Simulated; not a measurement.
# CuAgF: the cost of one run

Computed with an electronic-structure code (DFT PBE+D3(BJ), scalar-relativistic, plane waves, PAW, unless a step's input says otherwise).

1 further run of the same task is left out (set aside as unsound or not needed).

## 1. The starting structure

The structure is trigonal, space group P3m1 (No. 156). The conventional cell has a = 2.864 Å, b = 2.864 Å, c = 5.492 Å, α = 90.00°, β = 90.00°, γ = 120.00°. Cu (site symmetry 3m) has 3 F at 2.16 Å as nearest neighbours. Ag (site symmetry 3m) is surrounded by 3 F at 2.63 Å and 3 Cu at 2.63 Å and 6 Ag at 2.86 Å. Around F (site symmetry 3m) lie 3 Cu at 2.16 Å and 3 Ag at 2.63 Å.

Structure file:

```cif
data_structure
_symmetry_space_group_name_H-M 'P 1'
_symmetry_Int_Tables_number 1
_cell_length_a 2.8639
_cell_length_b 2.8639
_cell_length_c 5.4920
_cell_angle_alpha 90.000
_cell_angle_beta 90.000
_cell_angle_gamma 120.000
_cell_volume 39.01
loop_
_atom_site_label
_atom_site_type_symbol
_atom_site_fract_x
_atom_site_fract_y
_atom_site_fract_z
_atom_site_occupancy
Cu1 Cu 0.33333 0.66667 0.70626 1
Ag1 Ag 0.66667 0.33333 0.33310 1
F1 F 0.00000 0.00000 0.96064 1
```

The cell was made up by rule, so the compound may not exist in this form.

This cell was relaxed beforehand with the same method: volume 13.00 Å³/atom, gap on the mesh none (metal).

It is a trial structure (swap of Ag by Cu on half of its sites in Ag2F), so another structure or a mixture of phases may lie lower.

## 2. Field gradients

Input file input.yaml:

```yaml
crystal:
  lattice:
    - [2.8639019113, 0.0, 0.0]
    - [-1.4319509556, 2.4802118091, 0.0]
    - [0.0, 0.0, 5.4919917988]
  atoms:
    - { symbol: Cu, position: [0.3333333333, 0.6666666667, 0.7062587308] }
    - { symbol: Ag, position: [0.6666666667, 0.3333333333, 0.3330997641] }
    - { symbol: F, position: [0.0, 0.0, -0.0393584949] }
basis:
  ecutwfc: 420
kpoints:
  mp_grid: { grid: [18, 18, 8] }
hamiltonian:
  xc: pbe
  dispersion: d3bj
scf:
  occupations: { method: fermi_dirac, width: 0.15 }
output:
  forces: true
  stress: true
  eigenvalues: true
  efg: {}
checkpoint:
  read: start.run
  write: ck
  compress: false
  write_wavefunctions: false
  write_every: 100000
```

On the command line:

```sh
dft run input.yaml --threads 1 --pin off --max-ram 3072MiB --backend cpu --events-out ev --progress --plain --runs-dir out
```

What time and memory should one allow on 1 thread of Arm Neoverse V2, shared host?

About 18 s, with a peak of 0.56 GiB.
